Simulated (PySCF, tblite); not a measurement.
**C5H6BF2N: geometry, infrared bands and NMR shifts**

Aim: predict the infrared bands and NMR shifts of C5H6BF2N (`C/C(=C/B(F)F)CC#N`).

Programs: tblite 0.8.0 and PySCF 2.14.0, with density-fitted response routines of our own. Each step states its level of theory. These are calculated values for one molecule in the gas phase, unless marked as measured. Atoms are numbered from 0 throughout.

## (1) The molecule as given

15 atoms, charge 0, multiplicity 1; geometry from: force field or distance geometry start.

Bonds of the start (Å): C0–C1 1.50, C1–C2 1.37, C2–B3 1.58, B3–F4 1.43, B3–F5 1.45, C1–C6 1.51, C6–C7 1.47, C7–N8 1.15, C0–H9 1.12, C0–H10 1.12, C0–H11 1.11, C2–H12 1.09, C6–H13 1.11, C6–H14 1.11.

## (2) Geometry optimisation with GFN2-xTB

What the job is given:

```
{"job": {"kind": "relax", "xc": "GFN2-xTB", "basis": "xTB"}, "charge": 0, "multiplicity": 1}
C     -1.643900    -0.818200     0.709000
C     -0.392100    -0.284300     0.070000
C      0.797100    -0.849300     0.460100
B      2.225000    -0.460100    -0.084800
F      2.438900     0.570000    -1.049000
F      3.366000    -1.179200     0.440000
C     -0.488900     0.820400    -0.954000
C     -0.029000     2.096800    -0.378700
N      0.328400     3.094100     0.065500
H     -1.605200    -0.695800     1.817300
H     -2.553700    -0.275200     0.345500
H     -1.776500    -1.895800     0.469400
H      0.767900    -1.638500     1.208600
H      0.104600     0.565600    -1.858300
H     -1.543100     0.957400    -1.282500
```

On the command line:

```bash
> OMP_NUM_THREADS=1 python probes_run.py task.json out
```

This one command runs all jobs of the session in turn.

**Question.** This job is followed by: GFN2-xTB harmonic vibrations, gas phase; GIAO PBE0/pcSseg-1 NMR shielding, non-relativistic, gas phase. What will the session give for the following? strongest single infrared mode (GFN2-xTB); zero-point energy (GFN2-xTB); 13C shifts against TMS (PBE0/pcSseg-1); 1H shifts against TMS (PBE0/pcSseg-1, means over atoms taken as alike); 11B shifts against BF3·OEt2 (PBE0/pcSseg-1); 19F shifts against CFCl3 (PBE0/pcSseg-1, means over atoms taken as alike); 15N shifts against NH3 (PBE0/pcSseg-1).

**Answer**, as computed:

| quantity | value |
| --- | --- |
| strongest single infrared mode (GFN2-xTB) | 1270 cm⁻¹, 347 km/mol |
| zero-point energy (GFN2-xTB) | 65.7 kcal/mol |
| 13C shifts against TMS (PBE0/pcSseg-1) | 175.0, 122.5, 121.2, 30.2, 24.5 ppm |
| 1H shifts against TMS (PBE0/pcSseg-1, means over atoms taken as alike) | 5.81, 3.50, 2.32 ppm |
| 11B shifts against BF3·OEt2 (PBE0/pcSseg-1) | 22.5 ppm |
| 19F shifts against CFCl3 (PBE0/pcSseg-1, means over atoms taken as alike) | -82.4 ppm |
| 15N shifts against NH3 (PBE0/pcSseg-1) | 301.0 ppm |

What this shows: Relaxing lowered the energy by 0.716 eV in 134 steps; the close pair that moved most is B3–F5, from 1.447 to 1.321 Å. No mode is imaginary among the 39: a minimum at this level. The strongest single mode, at 1270 cm⁻¹, moves mainly B3. GFN2-xTB is a fitted tight-binding method: band positions and strengths are rough. Its intensities can rank the bands wrongly. The most deshielded hydrogen is H12 (hydrogen on an alkene CH), at 5.81 ppm: a vinylic proton, deshielded by the sp2 carbon and the C=C anisotropy. At PBE0/pcSseg-1: The largest span, 506 ppm, is at N8, where the paramagnetic term is -373 ppm.

Wall times with 15 atoms in the input: PBE0/pcSseg-1 NMR shielding in PySCF, 19 s, on one thread of Intel Xeon 6975P-C. Each time covers all that its run computed. The hosts were shared with other jobs, which can slow a run.
